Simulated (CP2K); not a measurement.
**C2H10BN (SMILES [BH3-][NH+](C)C), run twice**

Aim: energy and forces of C2H10BN at GFN2-xTB.

Program for the calculation: CP2K 2026.2.

6 further runs of the same task are left out: 1 that didn't finish, 5 set aside as unsound or not needed.

### Step 1. The molecule

C2H10BN has 14 atoms, charge 0, and is taken as a singlet. SMILES: `[BH3-][NH+](C)C`. The coordinates come from a PBE0-D4/def2-TZVP relaxation.

Bond lengths: B1–N2 1.624 Å, N2–C3 1.468 Å, N2–C4 1.468 Å, B1–H5 1.214 Å, B1–H6 1.216 Å, B1–H7 1.214 Å, N2–H8 1.016 Å, C3–H9 1.088 Å, C3–H10 1.090 Å, C3–H11 1.093 Å, C4–H12 1.090 Å, C4–H13 1.093 Å, C4–H14 1.088 Å. Some angles: B1–N2–C3 111.7°, B1–N2–C4 111.7°, C3–N2–C4 111.4°, B1–N2–H8 105.6°, C3–N2–H8 108.1°, C4–N2–H8 108.1°, N2–B1–H5 105.7°, N2–B1–H6 105.3°, N2–B1–H7 105.7°, N2–C3–H9 108.8°.

### Step 2. The input as first written

qs.inp

```
&FORCE_EVAL
    METHOD Quickstep
    &DFT
        CHARGE -4
        MULTIPLICITY 1
        &QS
            METHOD XTB
            EPS_DEFAULT 1.0E-10
            &XTB
                GFN_TYPE TBLITE
                &TBLITE
                    METHOD GFN2
                &END TBLITE
                CHECK_ATOMIC_CHARGES F
            &END XTB
        &END QS
        &POISSON
            PERIODIC NONE
            POISSON_SOLVER ANALYTIC
        &END POISSON
        &SCF
            SCF_GUESS ATOMIC
            EPS_SCF 1.0E-06
            MAX_SCF 92
            ADDED_MOS 4
            &DIAGONALIZATION
                ALGORITHM STANDARD
            &END DIAGONALIZATION
            &MIXING
                METHOD DIRECT_P_MIXING
                ALPHA 0.4
            &END MIXING
            &SMEAR ON
                METHOD FERMI_DIRAC
                ELECTRONIC_TEMPERATURE [K] 300
            &END SMEAR
        &END SCF
        &PRINT
            &MOMENTS
                PERIODIC F
                REFERENCE COM
                MAX_MOMENT 1
            &END MOMENTS
            &MO ON
                ENERGIES T
                OCCUPATION_NUMBERS T
                NDIGITS 6
                &EACH
                    QS_SCF 0
                &END EACH
                ADD_LAST NUMERIC
            &END MO
            &HIRSHFELD OFF
            &END HIRSHFELD
        &END PRINT
    &END DFT
    &SUBSYS
        &CELL
            ABC [angstrom] 13.2 14 13.7
            PERIODIC NONE
        &END CELL
        &COORD
            B      6.013000     7.509200     5.917100
            N      7.209700     7.052400     6.916200
            C      7.374500     7.992900     8.031500
            C      7.020000     5.678300     7.397500
            H      6.007900     6.695700     5.015600
            H      5.002400     7.478700     6.592200
            H      6.303300     8.628300     5.545400
            H      8.057800     7.075800     6.356500
            H      7.556400     8.987100     7.628200
            H      6.443000     8.013000     8.596400
            H      8.197600     7.691100     8.684400
            H      6.079800     5.640000     7.946900
            H      7.842500     5.370700     8.048500
            H      6.947100     5.012900     6.539600
        &END COORD
    &END SUBSYS
    &PRINT
        &FORCES ON
        &END FORCES
    &END PRINT
&END FORCE_EVAL

&GLOBAL
    PROJECT_NAME qs
    RUN_TYPE ENERGY_FORCE
    PRINT_LEVEL MEDIUM
&END GLOBAL
```

The run is started by

```sh
$ OMP_NUM_THREADS=1 cp2k.psmp qs.inp > qs.out
```

Output:

```text
CP2K| version string:                                       CP2K version 2026.2
[...]
 GLOBAL| Method name                                                        CP2K
[...]
 GLOBAL| Run type                                                   ENERGY_FORCE
[...]
                             - Atoms:                                         14
[...]
                             - Spherical basis functions:                     26
[...]
 Number of electrons:                                                         30
[...]
  *** SCF run converged in    21 steps ***
[...]
  Fermi energy:                                                 0.89041254825964
[...]
 TB_DIPOLE| Moment [Debye]          2.45454106      -1.02114644       2.35885007
 TB_DIPOLE| Derivative [a.u.]       0.00000000       0.00000000       0.00000000
[...]
 ENERGY| Total FORCE_EVAL ( QS ) energy [hartree]            -11.691360000254940
 FORCES| Atomic forces [hartree/bohr]
 FORCES|   Atom     x               y               z               |f|
 FORCES|      1 -1.74033297E-01  7.12758523E-02 -1.63582539E-01   2.49253050E-01
 FORCES|      2 -1.53108448E-01  9.78063554E-03  5.22274973E-02   1.62066558E-01
 FORCES|      3 -8.84672428E-02 -5.12645315E-03  1.62623137E-01   1.85199942E-01
 FORCES|      4 -9.60023293E-02 -5.26719310E-02  1.48759118E-01   1.84716146E-01
 FORCES|      5 -9.39270310E-03 -4.82140436E-02 -5.59476260E-02   7.44510156E-02
 FORCES|      6 -5.09908168E-02  7.91614235E-05  2.81970306E-02   5.82678488E-02
 FORCES|      7  8.74860195E-03  7.02464774E-02 -2.35315935E-02   7.45978654E-02
 FORCES|      8  2.87691272E-01  8.62169185E-05 -1.61427700E-01   3.29886613E-01
 FORCES|      9  4.50304211E-02  3.87523910E-01 -1.59500536E-01   4.21477093E-01
 FORCES|     10 -8.49918570E-02 -1.76747554E-02  3.96627770E-02   9.54418599E-02
 FORCES|     11  2.19795391E-01 -1.16745458E-01  2.01143365E-01   3.19997139E-01
 FORCES|     12 -7.96320304E-02  1.83748837E-02  4.96570263E-02   9.56280130E-02
 FORCES|     13  2.28365986E-01 -6.62313471E-02  2.15563084E-01   3.20944011E-01
[...]
```

Run time: 0.99 s. Hardware: 1 thread of Intel Xeon 6975P-C (Granite Rapids), shared host; peak memory 0.18 GiB.

### Step 3. Reading the log

The program ended normally, but the settings are unsound, so its numbers aren't properties of the molecule.

Cause: the charge typed isn't that of the species meant. To mend it: charge 0 in place of -4.

### Step 4. Try two

gas.inp

```
&GLOBAL
  PROJECT gas
  RUN_TYPE ENERGY_FORCE
  PRINT_LEVEL MEDIUM
&END GLOBAL
&FORCE_EVAL
  METHOD Quickstep
  &DFT
    CHARGE 0
    MULTIPLICITY 1
    &QS
      METHOD XTB
      EPS_DEFAULT 1.0E-10
      &XTB
        GFN_TYPE TBLITE
        &TBLITE
          METHOD GFN2
        &END TBLITE
        CHECK_ATOMIC_CHARGES F
      &END XTB
    &END QS
    &POISSON
      PERIODIC NONE
      POISSON_SOLVER ANALYTIC
    &END POISSON
    &SCF
      SCF_GUESS ATOMIC
      EPS_SCF 1.0E-06
      MAX_SCF 150
      ADDED_MOS 4
      &DIAGONALIZATION
        ALGORITHM STANDARD
      &END DIAGONALIZATION
      &MIXING
        METHOD DIRECT_P_MIXING
        ALPHA 0.4
      &END MIXING
      &SMEAR ON
        METHOD FERMI_DIRAC
        ELECTRONIC_TEMPERATURE [K] 300
      &END SMEAR
    &END SCF
    &PRINT
      &MOMENTS
        PERIODIC F
        REFERENCE COM
        MAX_MOMENT 1
      &END MOMENTS
      &MO ON
        ENERGIES T
        OCCUPATION_NUMBERS T
        NDIGITS 6
        &EACH
          QS_SCF 0
        &END EACH
        ADD_LAST NUMERIC
      &END MO
      &HIRSHFELD OFF
      &END HIRSHFELD
    &END PRINT
  &END DFT
  &SUBSYS
    &CELL
      ABC [angstrom] 13.2 14 13.7
      PERIODIC NONE
    &END CELL
    &COORD
      B      6.013000     7.509200     5.917100
      N      7.209700     7.052400     6.916200
      C      7.374500     7.992900     8.031500
      C      7.020000     5.678300     7.397500
      H      6.007900     6.695700     5.015600
      H      5.002400     7.478700     6.592200
      H      6.303300     8.628300     5.545400
      H      8.057800     7.075800     6.356500
      H      7.556400     8.987100     7.628200
      H      6.443000     8.013000     8.596400
      H      8.197600     7.691100     8.684400
      H      6.079800     5.640000     7.946900
      H      7.842500     5.370700     8.048500
      H      6.947100     5.012900     6.539600
    &END COORD
  &END SUBSYS
  &PRINT
    &FORCES ON
    &END FORCES
  &END PRINT
&END FORCE_EVAL
```

The run is started by

```sh
$ OMP_NUM_THREADS=1 cp2k.psmp -i gas.inp -o gas.out
```

Output:

```text
CP2K| version string:                                       CP2K version 2026.2
[...]
 GLOBAL| Method name                                                        CP2K
[...]
 GLOBAL| Run type                                                   ENERGY_FORCE
[...]
                             - Atoms:                                         14
[...]
                             - Spherical basis functions:                     26
[...]
 Number of electrons:                                                         26
[...]
  *** SCF run converged in    11 steps ***
[...]
  Fermi energy:                                                -0.05134632449867
[...]
 TB_DIPOLE| Moment [Debye]          3.25690300      -1.37295600       3.19059727
 TB_DIPOLE| Derivative [a.u.]       0.00000000       0.00000000       0.00000000
[...]
 ENERGY| Total FORCE_EVAL ( QS ) energy [hartree]            -13.534839462667287
 FORCES| Atomic forces [hartree/bohr]
 FORCES|   Atom     x               y               z               |f|
 FORCES|      1 -5.86655555E-03  1.71024630E-03 -2.79066593E-03   6.71782946E-03
 FORCES|      2  3.91113554E-03 -2.73920420E-03  7.67590865E-03   9.03990013E-03
 FORCES|      3 -2.30109422E-03 -4.81650159E-03 -4.91961577E-03   7.25922458E-03
 FORCES|      4 -4.83098793E-04  7.09318542E-03 -1.62105004E-03   7.29208249E-03
 FORCES|      5 -4.64615676E-04  6.49383911E-03  5.56137808E-03   8.56240271E-03
 FORCES|      6  6.35780924E-03  8.25844237E-04 -6.57653214E-03   9.18447233E-03
 FORCES|      7 -2.68078013E-03 -8.01320018E-03  1.60115707E-03   8.60009669E-03
 FORCES|      8 -5.98107674E-04  4.94251586E-04 -1.47010761E-03   1.66229775E-03
 FORCES|      9  8.36552288E-05 -8.91001444E-04  1.23212282E-03   1.52282908E-03
 FORCES|     10  1.27875009E-03  5.91127736E-04  1.03028404E-04   1.41253271E-03
 FORCES|     11 -1.22745544E-04  9.64449031E-04  2.84776454E-04   1.01307751E-03
 FORCES|     12  1.06529519E-03 -8.93411583E-04 -3.19840511E-04   1.42665204E-03
 FORCES|     13 -4.19942042E-04 -8.97877624E-04 -2.43774786E-04   1.02076525E-03
[...]
```

It took 1.1 s on 1 thread of Intel Xeon 6975P-C (Granite Rapids), shared host; peak memory 0.19 GiB.

### Step 5. Outcome

At GFN2-xTB:

| quantity | value |
| --- | --- |
| total energy | -13.53484 Eh |
| dipole moment (from atomic charges alone) | 4.76 D |
| HOMO energy | -9.75 eV |
| LUMO energy | -0.50 eV |
| HOMO–LUMO gap | 9.25 eV |
| largest force on an atom | 0.472 eV/Å |

In words: The dipole comes from point charges on the atoms alone, without atomic dipoles, so it is partial. The largest force is 0.47 eV/Å: the shape isn't a stationary point for this species at this level.
